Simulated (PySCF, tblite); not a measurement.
**C₅H₁₀OSeSi₂: geometry, infrared bands and NMR shifts**

Wanted: the infrared bands and NMR shifts of C₅H₁₀OSeSi₂ (`C[Si@@H]([Se][SiH3])c1ccco1`), by calculation.

Computed with tblite 0.8.0 and PySCF 2.14.0, with density-fitted response routines of our own, on a single molecule in the gas phase. Atoms count from 0, in the outputs and in this text.

## (1) Starting geometry

19 atoms, charge 0, multiplicity 1; geometry from: force field or distance geometry start.

Bonds of the start (Å): C0–Si1 1.86, Si1–Se2 2.27, Se2–Si3 2.27, Si1–C4 1.85, C4–C5 1.38, C5–C6 1.38, C6–C7 1.39, C7–O8 1.31, O8–C4 1.31, C0–H9 1.10, C0–H10 1.11, C0–H11 1.12, Si1–H12 1.49, Si3–H13 1.47, Si3–H14 1.47, Si3–H15 1.47, C5–H16 1.08, C6–H17 1.08, C7–H18 1.08.

## (2) Relaxing the molecule with GFN2-xTB

What the job is given:

```
{"job": {"kind": "relax", "xc": "GFN2-xTB", "basis": "xTB"}, "charge": 0, "multiplicity": 1}
C     -0.263500     2.676200    -0.805500
Si    -0.755600     1.127300     0.096900
Se    -2.369500     0.029400    -1.059900
Si    -2.542200    -1.552900     0.553200
C      0.724800     0.035000     0.278200
C      1.394700    -0.568000    -0.771600
C      2.425100    -1.275400    -0.187200
C      2.318500    -1.057500     1.179300
O      1.295200    -0.276500     1.415100
H      0.516700     3.208100    -0.234100
H      0.104000     2.412700    -1.814800
H     -1.163600     3.333500    -0.901700
H     -1.258900     1.475900     1.452700
H     -2.860800    -0.922200     1.843400
H     -3.606400    -2.504900     0.209000
H     -1.264900    -2.275300     0.691200
H      1.172900    -0.497400    -1.821400
H      3.165100    -1.889300    -0.686700
H      2.958700    -1.469400     1.944700
```

Launch:

```bash
> OMP_NUM_THREADS=1 python probes_run.py task.json out
```

The driver reads the jobs from task.json and runs them one after another.

Standard output:

```text
step      E/eV     max force
  0    -721.89573    2.122
  1    -722.04733    0.701
  2    -722.07203    0.380
  3    -722.09588    0.403
  4    -722.10903    0.341
  5    -722.12589    0.267
  6    -722.13326    0.227
  7    -722.13680    0.132
  8    -722.13905    0.179
  9    -722.14214    0.215
 10    -722.14557    0.172
 11    -722.14863    0.122
 12    -722.15079    0.109
 13    -722.15260    0.149
 14    -722.15497    0.174
 15    -722.15837    0.137
 16    -722.16171    0.117
 17    -722.16422    0.107
 18    -722.16622    0.135
 19    -722.16817    0.123
 20    -722.17024    0.116
 21    -722.17239    0.178
 22    -722.17471    0.200
 23    -722.17758    0.182
 24    -722.18095    0.158
 25    -722.18377    0.119
 26    -722.18532    0.094
 27    -722.18616    0.094
 28    -722.18695    0.103
 29    -722.18781    0.111
 30    -722.18859    0.081
 31    -722.18914    0.066
 32    -722.18952    0.050
 33    -722.18981    0.043
 34    -722.19007    0.043
 35    -722.19037    0.078
 36    -722.19075    0.099
 37    -722.19118    0.088
 38    -722.19154    0.045
 39    -722.19180    0.031
 40    -722.19199    0.034
 41    -722.19220    0.047
 42    -722.19246    0.042
 43    -722.19274    0.050
 44    -722.19297    0.037
 45    -722.19313    0.029
 46    -722.19327    0.024
 47    -722.19339    0.029
 48    -722.19352    0.031
 49    -722.19365    0.030
 50    -722.19377    0.030
 51    -722.19388    0.024
 52    -722.19397    0.023
 53    -722.19403    0.016
 54    -722.19409    0.017
 55    -722.19414    0.022
 56    -722.19421    0.027
 57    -722.19427    0.019
 58    -722.19431    0.011
 59    -722.19434    0.011
 60    -722.19435    0.014
 61    -722.19438    0.016
 62    -722.19442    0.015
 63    -722.19447    0.016
 64    -722.19452    0.016
 65    -722.19457    0.018
 66    -722.19463    0.016
 67    -722.19469    0.019
 68    -722.19475    0.021
 69    -722.19480    0.021
 70    -722.19486    0.017
 71    -722.19494    0.021
 72    -722.19504    0.024
 73    -722.19518    0.033
 74    -722.19536    0.040
 75    -722.19559    0.042
 76    -722.19586    0.043
 77    -722.19612    0.050
 78    -722.19631    0.048
 79    -722.19646    0.040
 80    -722.19661    0.031
 81    -722.19675    0.022
 82    -722.19685    0.020
 83    -722.19692    0.021
 84    -722.19698    0.022
 85    -722.19706    0.026
 86    -722.19716    0.025
 87    -722.19728    0.019
 88    -722.19732    0.018
 89    -722.19737    0.014
 90    -722.19741    0.014
 91    -722.19744    0.013
 92    -722.19747    0.014
 93    -722.19750    0.016
 94    -722.19754    0.015
 95    -722.19760    0.017
 96    -722.19765    0.016
 97    -722.19768    0.012
 98    -722.19771    0.011
 99    -722.19774    0.012
100    -722.19779    0.017
101    -722.19784    0.019
102    -722.19790    0.015
103    -722.19795    0.014
104    -722.19799    0.017
105    -722.19804    0.018
106    -722.19811    0.019
107    -722.19817    0.022
108    -722.19822    0.021
109    -722.19827    0.017
110    -722.19832    0.022
111    -722.19836    0.017
112    -722.19840    0.013
113    -722.19842    0.011
114    -722.19844    0.011
115    -722.19845    0.010
```

Along the way: (not every step is listed)

| step | energy from step 0 (eV) | largest force (eV/Å) |
| --- | --- | --- |
| 0 | 0.0000 | 2.1216 |
| 1 | -0.1516 | 0.7008 |
| 2 | -0.1763 | 0.3795 |
| 3 | -0.2002 | 0.4035 |
| 4 | -0.2133 | 0.3410 |
| 5 | -0.2302 | 0.2671 |
| 6 | -0.2375 | 0.2270 |
| 7 | -0.2411 | 0.1322 |
| 8 | -0.2433 | 0.1787 |
| 18 | -0.2705 | 0.1347 |
| 28 | -0.2912 | 0.1031 |
| 38 | -0.2958 | 0.0454 |
| 48 | -0.2978 | 0.0311 |
| 58 | -0.2986 | 0.0107 |
| 68 | -0.2990 | 0.0214 |
| 78 | -0.3006 | 0.0484 |
| 88 | -0.3016 | 0.0176 |
| 98 | -0.3020 | 0.0107 |
| 108 | -0.3025 | 0.0206 |
| 110 | -0.3026 | 0.0215 |
| 111 | -0.3026 | 0.0173 |
| 112 | -0.3027 | 0.0130 |
| 113 | -0.3027 | 0.0108 |
| 114 | -0.3027 | 0.0109 |
| 115 | -0.3027 | 0.0096 |

Close pairs (by a distance rule), those that changed most:

| bond | before (Å) | after (Å) | change (Å) |
| --- | --- | --- | --- |
| Si1–Se2 | 2.269 | 2.315 | +0.046 |
| C4–O8 | 1.310 | 1.355 | +0.046 |
| C0–Si1 | 1.859 | 1.896 | +0.037 |
| C0–H11 | 1.119 | 1.086 | -0.033 |
| C5–C6 | 1.380 | 1.412 | +0.032 |
| C7–O8 | 1.309 | 1.339 | +0.030 |
| C6–C7 | 1.388 | 1.362 | -0.026 |
| Si1–C4 | 1.849 | 1.874 | +0.025 |

The next job starts from the end point, and lists it.

## (3) Harmonic vibrations with GFN2-xTB

What the job is given:

```
{"job": {"kind": "ir", "xc": "GFN2-xTB", "basis": "xTB"}, "charge": 0, "multiplicity": 1}
C     -0.313956     2.777954    -0.920055
Si    -0.656018     1.314855     0.236805
Se    -2.545190     0.272876    -0.603149
Si    -2.521931    -1.706131     0.527499
C      0.761694     0.089895     0.241283
C      1.396080    -0.623558    -0.739909
C      2.394347    -1.391604    -0.101972
C      2.296318    -1.095395     1.223588
O      1.318126    -0.207502     1.440590
H      0.531475     3.364048    -0.574297
H     -0.096443     2.432383    -1.927022
H     -1.181269     3.428417    -0.975683
H     -0.926849     1.698578     1.624122
H     -2.776135    -1.433843     1.938249
H     -3.585085    -2.487670    -0.084708
H     -1.209898    -2.319011     0.348364
H      1.169659    -0.598924    -1.786638
H      3.086560    -2.066509    -0.562051
H      2.848714    -1.439607     2.075789
```

Standard output:

```text
mode    cm-1     km/mol
  1     -19.8      0.42
  2      25.1      2.70
  3      45.4      1.05
  4      58.3      0.26
  5      94.2      0.29
  6      96.8      0.72
  7     105.3      1.10
  8     136.5      0.44
  9     198.3      2.56
 10     238.4     13.38
 11     330.6     68.43
 12     364.5     29.79
 13     460.3     33.54
 14     516.0     36.61
 15     531.7     33.99
 16     585.8      4.90
 17     591.4    132.63
 18     617.6     11.92
 19     621.7    189.54
 20     748.0    399.79
 21     754.5    133.34
 22     756.7    333.54
 23     771.9     14.53
 24     775.2    154.53
 25     818.7    107.59
 26     823.4    171.44
 27     824.7     18.54
 28     850.8      0.20
 29     860.1      1.29
 30     910.7     12.96
 31    1040.6     34.98
 32    1092.0      9.26
 33    1115.0     10.64
 34    1187.2     60.88
 35    1217.6      8.69
 36    1357.0     19.14
 37    1365.8      5.63
 38    1435.1     27.21
 39    1462.5      1.14
 40    1466.0      0.90
 41    1555.5     16.19
 42    2235.4    205.91
 43    2290.5    299.49
 44    2293.8    169.82
 45    2335.8    208.62
 46    3034.8     16.23
 47    3045.0      6.76
 48    3049.4     27.88
 49    3163.9      4.99
 50    3176.2     18.70
 51    3188.0     18.49
```

The strongest bands and the atoms that carry them (share of the mass-weighted mode):

| cm⁻¹ | km/mol | atoms |
| --- | --- | --- |
| 622 | 189.5 | H12 84 % |
| 748 | 399.8 | H14 29 %, H15 24 %, H13 24 % |
| 757 | 333.5 | C0 36 %, Si1 30 % |
| 823 | 171.4 | H11 35 %, H9 31 %, C0 16 % |
| 2235 | 205.9 | H12 96 % |
| 2290 | 299.5 | H15 68 %, H13 28 % |
| 2294 | 169.8 | H13 69 %, H15 29 % |
| 2336 | 208.6 | H14 96 % |

## (4) NMR shieldings: PBE0/pcSseg-1

Settings changed since step 3:

```diff
@@ -1,2 +1,2 @@
-{"job": {"kind": "ir", "xc": "GFN2-xTB", "basis": "xTB"}, "charge": 0, "multiplicity": 1}
+{"job": {"kind": "nmr", "xc": "PBE0", "basis": "pcSseg-1"}, "charge": 0, "multiplicity": 1}
 C     -0.313956     2.777954    -0.920055
```

Method: GIAO PBE0/pcSseg-1 NMR shielding, non-relativistic, gas phase.

Standard output:

```text
coarse grid: 75960 points
cycle   1  E = -3251.1305329664  dE =  2.228e-01  |g| = 8.103e-01  |ddm| = 4.229e+00
cycle   2  E = -3251.1198496243  dE =  1.068e-02  |g| = 6.627e-01  |ddm| = 9.147e-01
cycle   3  E = -3251.1931793473  dE = -7.333e-02  |g| = 2.006e-01  |ddm| = 5.502e-01
cycle   4  E = -3251.2003858239  dE = -7.206e-03  |g| = 4.600e-02  |ddm| = 1.253e-01
cycle   5  E = -3251.2006675574  dE = -2.817e-04  |g| = 1.783e-02  |ddm| = 4.029e-02
cycle   6  E = -3251.2007336915  dE = -6.613e-05  |g| = 5.108e-03  |ddm| = 1.850e-02
cycle   7  E = -3251.2007397592  dE = -6.068e-06  |g| = 1.235e-03  |ddm| = 5.233e-03
final grid: 157896 points
cycle   8  E = -3251.2008140125  dE =  3.545e-07  |g| = 1.857e-03  |ddm| = 3.979e-03
cycle   9  E = -3251.2008121961  dE =  1.816e-06  |g| = 3.253e-03  |ddm| = 4.651e-03
cycle  10  E = -3251.2008148797  dE = -2.684e-06  |g| = 4.107e-04  |ddm| = 3.047e-03
cycle  11  E = -3251.2008149144  dE = -3.473e-08  |g| = 4.462e-05  |ddm| = 3.013e-04
cycle  12  E = -3251.2008149147  dE = -2.619e-10  |g| = 8.994e-06  |ddm| = 3.221e-05
converged SCF energy = -3251.2008149147

GIAO shielding tensors (ppm)
atom      isotropic    diamagn.    paramagn.     s11        s22        s33       span
  0 C      185.176     253.411     -68.236    178.233    183.249    194.045     15.812
  1 Si     363.546     881.428    -517.882    345.362    360.676    384.601     39.239
  2 Se    2318.320    3005.661    -687.341   2139.688   2266.222   2549.051    409.363
  3 Si     412.739     880.246    -467.507    377.814    403.517    456.885     79.071
  4 C       27.209     260.909    -233.700    -50.069     24.080    107.617    157.686
  5 C       57.344     254.558    -197.214    -43.451     53.791    161.692    205.143
  6 C       68.992     258.393    -189.401    -19.715     63.655    163.037    182.752
  7 C       34.972     251.853    -216.880    -42.220     39.004    108.132    150.352
  8 O       14.073     398.943    -384.870   -131.911    -81.187    255.316    387.227
  9 H       31.137      29.654       1.484     26.265     28.000     39.147     12.882
 10 H       30.922      31.731      -0.809     26.556     29.453     36.756     10.201
 11 H       31.082      28.532       2.550     26.017     29.002     38.228     12.211
 12 H       26.004      29.810      -3.806     22.480     23.644     31.888      9.408
 13 H       27.194      29.283      -2.089     23.226     24.299     34.058     10.832
 14 H       27.296      28.890      -1.594     22.876     24.541     34.471     11.595
 15 H       27.871      30.698      -2.827     22.567     28.813     32.231      9.664
 16 H       24.452      34.288      -9.836     22.143     22.478     28.736      6.593
 17 H       24.874      31.497      -6.623     22.865     25.386     26.372      3.507
 18 H       23.988      29.691      -5.704     21.093     24.678     26.192      5.098
```

It took 99 s on 1 thread of Arm Neoverse N1, shared host; peak memory 1.2 GiB.

The references, computed at this level on geometries of the same kind, shield at (ppm): 1H TMS 31.72, 13C TMS 186.9, 29Si TMS 349.2, 17O H2O 336.1, 77Se Me2Se 1758. Their shielding less the atom's gives the shift. The references are single molecules in the gas phase, so shifts against H2O, NH3, PH3, H3PO4 or CFCl3 are not on the usual liquid scales and can be off by tens of ppm. Atoms listed in one row are averaged.

| atoms | environment | σ (ppm) | δ (ppm) |
| --- | --- | --- | --- |
| C4 | substituted aromatic carbon next to the ring oxygen | 27.2 | 159.7 |
| C7 | aromatic CH next to the ring oxygen | 35.0 | 152.0 |
| C5 | aromatic CH | 57.3 | 129.6 |
| C6 | aromatic CH | 69.0 | 117.9 |
| C0 | methyl carbon bonded to Si | 185.2 | 1.7 |
| H18 | hydrogen on an aromatic CH next to the ring oxygen | 23.99 | 7.73 |
| H16 | hydrogen on an aromatic CH | 24.45 | 7.26 |
| H17 | hydrogen on an aromatic CH | 24.87 | 6.84 |
| H12 | hydrogen on a silicon bonded to 2 C, Se | 26.00 | 5.71 |
| H13, H14, H15 | hydrogen on a silicon bonded to Se | 27.45 | 4.26 |
| H9, H10, H11 | hydrogen on a methyl carbon bonded to Si | 31.05 | 0.67 |
| Si1 | silicon bonded to 2 C, Se, H | 363.5 | -14.4 |
| Si3 | silicon bonded to Se, 3 H | 412.7 | -63.6 |
| Se2 | selenium bonded to 2 Si | 2318 | -560 |
| O8 | aromatic ring oxygen | 14.1 | 322.0 |

Charges from the same density, by scheme (e):

| atoms | Mulliken | IAO | Hirshfeld | ESP fit |
| --- | --- | --- | --- | --- |
| C0 | -0.62 | -0.71 | -0.21 | -0.57 |
| Si1 | 0.85 | 0.80 | 0.33 | 0.46 |
| Se2 | -0.64 | -0.37 | -0.16 | -0.33 |
| Si3 | 0.50 | 0.49 | 0.27 | 0.19 |
| C4 | -0.10 | -0.14 | -0.05 | 0.10 |
| C5 | -0.12 | -0.20 | -0.08 | -0.20 |
| C6 | -0.16 | -0.22 | -0.09 | -0.27 |
| C7 | 0.16 | 0.01 | 0.01 | -0.05 |
| O8 | -0.37 | -0.22 | -0.06 | -0.17 |

Mayer bond orders: C0–Si1 0.99, Si1–Se2 0.92, Se2–Si3 0.94, Si1–C4 0.85, C4–C5 1.55, C5–C6 1.28, C6–C7 1.58, C7–O8 1.11, O8–C4 1.00.

Ring of atoms C4, C5, C6, C7, O8: NICS(0) -11.9, NICS(1) -10.7, NICS(1)zz -28.4 ppm (means of both faces).

## (5) Summary of results

| quantity | value |
| --- | --- |
| strongest single infrared mode (GFN2-xTB) | 748 cm⁻¹, 400 km/mol |
| zero-point energy (GFN2-xTB) | 80.9 kcal/mol |
| 13C shifts against TMS (PBE0/pcSseg-1) | 159.7, 152.0, 129.6, 117.9, 1.7 ppm |
| 1H shifts against TMS (PBE0/pcSseg-1, means over atoms taken as alike) | 7.73, 7.26, 6.84, 5.71, 4.26, 0.67 ppm |
| 29Si shifts against TMS (PBE0/pcSseg-1) | -14.4, -63.6 ppm |
| 77Se shifts against Me2Se (PBE0/pcSseg-1) | -560 ppm |
| 17O shifts against H2O (PBE0/pcSseg-1) | 322.0 ppm |

Relaxing lowered the energy by 0.303 eV in 115 steps; the close pair that moved most is Si1–Se2, from 2.269 to 2.315 Å. The lowest mode is slightly imaginary (20i cm⁻¹), a soft motion within the noise of the Hessian, so the minimum is not strictly shown. The strongest single mode, at 748 cm⁻¹, has its largest shares on H14, H15 and H13 (the list is cut at 3 atoms). GFN2-xTB is a fitted tight-binding method: band positions and strengths are rough. Its intensities can rank the bands wrongly. At PBE0/pcSseg-1: Shielding is most anisotropic at Se2 (span 409 ppm, paramagnetic term -687 ppm). NICS(1)zz of -28 ppm above the planar ring from C4 marks a diatropic (aromatic) ring current. Spin-orbit coupling is left out, which matters for shieldings and couplings at and beside the heavy atoms.
